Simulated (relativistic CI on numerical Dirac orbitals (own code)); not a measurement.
# Ds⁺: one ion under different settings

How much do the settings matter for Ds⁺? One ion, several inputs.

The numbers are computed with relativistic CI on numerical Dirac orbitals (own code) version 3 (Dirac-Coulomb-Breit CI, KLI orbitals optimised for each configuration, model QED (radiative potential, 1s self-energy scaled to tabulated hydrogen-like ionisation energies), numerical settings as typed), except any that are marked as measured or tabulated.

### 1 The atom as given

| Item | Value |
| --- | --- |
| ion | Ds⁺ (Ds II) |
| nuclear charge | 110 |
| electrons | 109 |
| isotope | A = 282 |

### 2 The usual input

Input settings:

```ini
atom Ds  Z=110  charge=1  electrons=109
nucleus A=282  rms_radius_fm=6.0522
hamiltonian dirac-coulomb  breit=on  qed=on  c_scale=1
orbitals kli  potential=per-configuration
slater_scale 1
correlation none
mixing on
grid step=0.0125 r_max=161.8
scf mixing=0.4 start=green max_iterations=150 tolerance=2e-08 node_fill=0.05
configurations
  [Rn] 5f14 6d7 7s2
  [Rn] 5f14 6d8 7s
  [Rn] 5f14 6d9
end
```

The run is started by

```console
$ python run_levels.py task.json out
```

One command runs all members of the session, one after another, from task.json.

Main fields of the result record, rounded:

```text
{
  "status": "converged",
  "levels [i, E_cm, J2, conf, term, w_term, w_jj]": [
    [0, 0, 9, "6d7 7s2", "4F", 0.727, 0.9151],
    [1, 3733.6205, 3, "6d7 7s2", "2P", 0.4416, 0.7629],
    [2, 7693.1489, 5, "6d7 7s2", "2D", 0.4033, 0.6118],
    [3, 11151.834, 9, "6d8 7s", "4F", 0.9358, 0.9249],
    [4, 14697.37, 7, "6d7 7s2", "4F", 0.8698, 0.9317],
    [5, 19235.783, 7, "6d8 7s", "4F", 0.6973, 0.6574],
    [6, 19405.589, 3, "6d7 7s2", "4F", 0.2775, 0.741],
    [7, 20500.56, 1, "6d7 7s2", "2P", 0.5532, 0.8032],
    [8, 21491.762, 5, "6d8 7s", "4P", 0.3068, 0.6272],
    [9, 21830.045, 9, "6d7 7s2", "2G", 0.4376, 0.8452],
    [10, 23437.681, 5, "6d7 7s2", "4P", 0.5676, 0.8016],
    [11, 26004.162, 3, "6d7 7s2", "4F", 0.2927, 0.4685],
    [12, 27594.903, 7, "6d7 7s2", "2G", 0.4895, 0.6967],
    [13, 29205.272, 11, "6d7 7s2", "2H", 1, 1],
    "... 16 more rows left out ..."
  ],
  "total_energy [Ha]": -44908.734534,
  "n_levels_all": 37,
  "overlap": 2.98433e-11,
  "scf_iterations": [12, 13, 13],
  "orbital_energies [Ha]": {"1s": -6688.75, "2s": -1346.6, "2p1/2": -1311.12, "2p3/2": -952.491, "3s": -359.089, "3p1/2": -341.722, "3p3/2": -255.449, "3d3/2": -228.161, "3d5/2": -213.076, "4s": -101.766, "4p1/2": -93.307, "4p3/2": -68.8894, "4d3/2": -55.7132, "4d5/2": -51.6848, "4f5/2": -34.4011, "4f7/2": -33.2268, "5s": -26.0392, "5p1/2": -22.3089, "5p3/2": -15.5025, "5d3/2": -10.0634, "5d5/2": -9.0912, "5f5/2": -2.75476, "5f7/2": -2.56098, "6s": -4.92297, "6p1/2": -3.62448, "6p3/2": -2.27862, "6d3/2": -0.847009, "6d5/2": -0.747592, "7s": -0.813308},
  "configurations [conf, odd, states, E_av_Ha, breit_Ha, qed_Ha]": [
    ["6d7 7s2", 0, 120, -45035.92914, 74.13, 53.21],
    ["6d8 7s", 0, 90, -45035.90359, 74.13, 53.21],
    ["6d9", 0, 10, -45035.83338, 74.13, 53.21]
  ],
  "scf_steps of the first configuration [iteration, E_Ha, residual, outer_eigenvalue_Ha]": [
    [1, -44987.12411, 3.01, -1.322],
    [2, -45030.10107, 1.35, -0.7933],
    [3, -45034.81874, 0.576, -0.7677],
    [4, -45035.8476, 0.177, -0.8083],
    [5, -45035.9212, 0.028, -0.8112],
    [6, -45035.92823, 0.00288, -0.8117],
    [7, -45035.92912, 0.000675, -0.8133],
    [8, -45035.92918, 0.000437, -0.8134],
    [9, -45035.92915, 5.24e-05, -0.8133],
    [10, -45035.92914, 3.15e-06, -0.8133],
    [11, -45035.92914, 4.27e-07, -0.8133],
    [12, -45035.92914, 1.6e-08, -0.8133]
  ]
}
```

Wall time 0.92 s (1 thread, shared host).

### 3 Breit term off

Settings: those of step 2 with these lines changed.

```diff
@@ -2,3 +2,3 @@
 nucleus A=282  rms_radius_fm=6.0522
-hamiltonian dirac-coulomb  breit=on  qed=on  c_scale=1
+hamiltonian dirac-coulomb  breit=off  qed=on  c_scale=1
 orbitals kli  potential=per-configuration
```

From the record:

```text
{
  "status": "converged",
  "levels [i, E_cm, J2, conf, term, w_term]": [
    [0, 0, 9, "6d7 7s2", "4F", 0.7228],
    [1, 3808.2689, 3, "6d7 7s2", "2P", 0.4436],
    [2, 7880.4908, 5, "6d7 7s2", "2D", 0.4071],
    [3, 11621.928, 9, "6d8 7s", "4F", 0.9342],
    [4, 15133.689, 7, "6d7 7s2", "4F", 0.8682],
    [5, 19813.817, 7, "6d8 7s", "4F", 0.6846],
    [6, 19904.794, 3, "6d7 7s2", "4F", 0.2782],
    [7, 20996.931, 1, "6d7 7s2", "2P", 0.5512],
    "... 22 more rows left out ..."
  ],
  "total_energy [Ha]": -44982.865941,
  "n_levels_all": 37,
  "overlap": 2.98433e-11,
  "scf_iterations": [12, 13, 13],
  "orbital_energies [Ha]": {"1s": -6688.75, "2s": -1346.6, "2p1/2": -1311.12, "2p3/2": -952.491, "3s": -359.089, "3p1/2": -341.722, "3p3/2": -255.449, "3d3/2": -228.161, "3d5/2": -213.076, "4s": -101.766, "4p1/2": -93.307, "4p3/2": -68.8894, "4d3/2": -55.7132, "4d5/2": -51.6848, "4f5/2": -34.4011, "4f7/2": -33.2268, "5s": -26.0392, "5p1/2": -22.3089, "5p3/2": -15.5025, "5d3/2": -10.0634, "5d5/2": -9.0912, "5f5/2": -2.75476, "5f7/2": -2.56098, "6s": -4.92297, "6p1/2": -3.62448, "6p3/2": -2.27862, "6d3/2": -0.847009, "6d5/2": -0.747592, "7s": -0.813308},
  "configurations [conf, odd, states, E_av_Ha, breit_Ha, qed_Ha]": [
    ["6d7 7s2", 0, 120, -45035.92914, 0, 53.21],
    ["6d8 7s", 0, 90, -45035.90359, 0, 53.21],
    ["6d9", 0, 10, -45035.83338, 0, 53.21]
  ],
  "scf_steps of the first configuration [iteration, E_Ha, residual, outer_eigenvalue_Ha]": [
    [1, -44987.12411, 3.01, -1.322],
    [2, -45030.10107, 1.35, -0.7933],
    [3, -45034.81874, 0.576, -0.7677],
    [4, -45035.8476, 0.177, -0.8083],
    [5, -45035.9212, 0.028, -0.8112],
    [6, -45035.92823, 0.00288, -0.8117],
    [7, -45035.92912, 0.000675, -0.8133],
    [8, -45035.92918, 0.000437, -0.8134],
    [9, -45035.92915, 5.24e-05, -0.8133],
    [10, -45035.92914, 3.15e-06, -0.8133],
    [11, -45035.92914, 4.27e-07, -0.8133],
    [12, -45035.92914, 1.6e-08, -0.8133]
  ]
}
```

Wall time 0.75 s (1 thread, shared host).

### 4 End of the grid 242.7

Input settings:

```ini
atom Ds  Z=110  charge=1  electrons=109
nucleus A=282  rms_radius_fm=6.0522
hamiltonian dirac-coulomb  breit=on  qed=on  c_scale=1
orbitals kli  potential=per-configuration
slater_scale 1
correlation none
mixing on
grid step=0.0125 r_max=242.7
scf mixing=0.4 start=green max_iterations=150 tolerance=2e-08 node_fill=0.05
configurations
  [Rn] 5f14 6d7 7s2
  [Rn] 5f14 6d8 7s
  [Rn] 5f14 6d9
end
```

From the record:

```text
{
  "status": "converged",
  "levels [i, E_cm, J2, conf, term, w_term]": [
    [0, 0, 9, "6d7 7s2", "4F", 0.727],
    [1, 3733.6205, 3, "6d7 7s2", "2P", 0.4416],
    [2, 7693.1489, 5, "6d7 7s2", "2D", 0.4033],
    [3, 11151.834, 9, "6d8 7s", "4F", 0.9358],
    [4, 14697.37, 7, "6d7 7s2", "4F", 0.8698],
    [5, 19235.783, 7, "6d8 7s", "4F", 0.6973],
    [6, 19405.589, 3, "6d7 7s2", "4F", 0.2775],
    [7, 20500.56, 1, "6d7 7s2", "2P", 0.5532],
    "... 22 more rows left out ..."
  ],
  "total_energy [Ha]": -44908.734534,
  "n_levels_all": 37,
  "overlap": 2.98444e-11,
  "scf_iterations": [12, 13, 13],
  "orbital_energies [Ha]": {"1s": -6688.75, "2s": -1346.6, "2p1/2": -1311.12, "2p3/2": -952.491, "3s": -359.089, "3p1/2": -341.722, "3p3/2": -255.449, "3d3/2": -228.161, "3d5/2": -213.076, "4s": -101.766, "4p1/2": -93.307, "4p3/2": -68.8894, "4d3/2": -55.7132, "4d5/2": -51.6848, "4f5/2": -34.4011, "4f7/2": -33.2268, "5s": -26.0392, "5p1/2": -22.3089, "5p3/2": -15.5025, "5d3/2": -10.0634, "5d5/2": -9.0912, "5f5/2": -2.75476, "5f7/2": -2.56098, "6s": -4.92297, "6p1/2": -3.62448, "6p3/2": -2.27862, "6d3/2": -0.847009, "6d5/2": -0.747592, "7s": -0.813308},
  "configurations [conf, odd, states, E_av_Ha, breit_Ha, qed_Ha]": [
    ["6d7 7s2", 0, 120, -45035.92914, 74.13, 53.21],
    ["6d8 7s", 0, 90, -45035.90359, 74.13, 53.21],
    ["6d9", 0, 10, -45035.83338, 74.13, 53.21]
  ],
  "scf_steps of the first configuration [iteration, E_Ha, residual, outer_eigenvalue_Ha]": [
    [1, -44987.12411, 3.01, -1.322],
    [2, -45030.10107, 1.35, -0.7933],
    [3, -45034.81874, 0.576, -0.7677],
    [4, -45035.8476, 0.177, -0.8083],
    [5, -45035.9212, 0.028, -0.8112],
    [6, -45035.92823, 0.00288, -0.8117],
    [7, -45035.92912, 0.000675, -0.8133],
    [8, -45035.92918, 0.000437, -0.8134],
    [9, -45035.92915, 5.24e-05, -0.8133],
    [10, -45035.92914, 3.15e-06, -0.8133],
    [11, -45035.92914, 4.27e-07, -0.8133],
    [12, -45035.92914, 1.6e-08, -0.8133]
  ]
}
```

It took 0.92 s on 1 thread, shared host.

### 5 Slater scale 1.2, tolerance 1e-05, Breit term off

Input settings:

```ini
atom Ds  Z=110  charge=1  electrons=109
nucleus A=282  rms_radius_fm=6.0522
hamiltonian dirac-coulomb  breit=off  qed=on  c_scale=1
orbitals kli  potential=per-configuration
slater_scale 1.2
correlation none
mixing on
grid step=0.0125 r_max=161.8
scf mixing=0.4 start=green max_iterations=150 tolerance=1e-05 node_fill=0.05
configurations
  [Rn] 5f14 6d7 7s2
  [Rn] 5f14 6d8 7s
  [Rn] 5f14 6d9
end
```

From the record:

```text
{
  "status": "converged",
  "levels [i, E_cm, J2, conf, term, w_term]": [
    [0, 0, 9, "6d7 7s2", "4F", 0.7522],
    [1, 4143.6663, 3, "6d7 7s2", "2P", 0.4341],
    [2, 8129.6468, 5, "6d7 7s2", "2D", 0.3878],
    [3, 11544.603, 9, "6d8 7s", "4F", 0.942],
    [4, 14931.44, 7, "6d7 7s2", "4F", 0.8918],
    [5, 20284.467, 3, "6d7 7s2", "4F", 0.2996],
    [6, 20435.787, 7, "6d8 7s", "4F", 0.767],
    [7, 21632.269, 1, "6d7 7s2", "2P", 0.5666],
    "... 22 more rows left out ..."
  ],
  "total_energy [Ha]": -44982.877656,
  "n_levels_all": 37,
  "overlap": 2.98438e-11,
  "scf_iterations": [10, 10, 10],
  "orbital_energies [Ha]": {"1s": -6688.75, "2s": -1346.6, "2p1/2": -1311.12, "2p3/2": -952.491, "3s": -359.089, "3p1/2": -341.722, "3p3/2": -255.449, "3d3/2": -228.161, "3d5/2": -213.076, "4s": -101.766, "4p1/2": -93.307, "4p3/2": -68.8894, "4d3/2": -55.7132, "4d5/2": -51.6848, "4f5/2": -34.4011, "4f7/2": -33.2268, "5s": -26.0392, "5p1/2": -22.3089, "5p3/2": -15.5025, "5d3/2": -10.0634, "5d5/2": -9.0912, "5f5/2": -2.75476, "5f7/2": -2.56098, "6s": -4.92296, "6p1/2": -3.62448, "6p3/2": -2.27862, "6d3/2": -0.847008, "6d5/2": -0.747591, "7s": -0.813307},
  "configurations [conf, odd, states, E_av_Ha, breit_Ha, qed_Ha]": [
    ["6d7 7s2", 0, 120, -45035.92914, 0, 53.21],
    ["6d8 7s", 0, 90, -45035.90359, 0, 53.21],
    ["6d9", 0, 10, -45035.83338, 0, 53.21]
  ],
  "scf_steps of the first configuration [iteration, E_Ha, residual, outer_eigenvalue_Ha]": [
    [1, -44987.12411, 3.01, -1.322],
    [2, -45030.10107, 1.35, -0.7933],
    [3, -45034.81874, 0.576, -0.7677],
    [4, -45035.8476, 0.177, -0.8083],
    [5, -45035.9212, 0.028, -0.8112],
    [6, -45035.92823, 0.00288, -0.8117],
    [7, -45035.92912, 0.000675, -0.8133],
    [8, -45035.92918, 0.000437, -0.8134],
    [9, -45035.92915, 5.24e-05, -0.8133],
    [10, -45035.92914, 3.15e-06, -0.8133]
  ]
}
```

It took 0.81 s on 1 thread, shared host.

[end of part 1 of 2]
